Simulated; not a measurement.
# YCu: the cost of one run

Computed with an electronic-structure code (DFT PBE, scalar-relativistic, plane waves, PAW, unless a step's input says otherwise).

**1. The structure to begin with**

The structure is cubic, space group Pm-3m (No. 221). The conventional cell has a = 3.458 Å, b = 3.458 Å, c = 3.458 Å, α = 90.00°, β = 90.00°, γ = 90.00°. Y (site symmetry m-3m) is surrounded by 8 Cu at 2.99 Å. Cu (site symmetry m-3m) has 8 Y at 2.99 Å as nearest neighbours.

Coordinates:

```
Y Cu
1.0
     3.45812    0.00000    0.00000
     0.00000    3.45812    0.00000
     0.00000    0.00000    3.45812
Y Cu
1 1
Direct
  0.00000 0.00000 0.00000
  0.50000 0.50000 0.50000
```

The structure comes from the Materials Project (structure only).

**2. A distortion that keeps the symmetry**

Against the listed cell: strain xx, yy, zz, yz, xz, xy = +2.2, +2.2, +2.2, +0.0, +0.0, +0.0 %.

input.yaml

```yaml
crystal:
  lattice:
    - [3.5335368867, 0.0, 0.0]
    - [0.0, 3.5335368867, 0.0]
    - [0.0, 0.0, 3.5335368867]
  atoms:
    - { symbol: "Y", position: [0.0, 0.0, 0.0] }
    - { symbol: Cu, position: [0.5, 0.5, 0.5] }
basis:
  ecutwfc: 420
kpoints:
  mp_grid: { grid: [12, 12, 12] }
hamiltonian:
  xc: pbe
scf:
  occupations: { method: gaussian, width: 0.1 }
output:
  forces: true
  stress: true
  eigenvalues: true
  populations: true
```

Run with:

```
dft run input.yaml --threads 1 --pin off --max-ram 1331MiB --backend cpu --events-out ev --progress --plain --runs-dir out
```

Q: Estimate wall time and peak memory on 1 thread of an x86-64 CPU, shared host.

About 10 s, with a peak of 0.37 GiB.
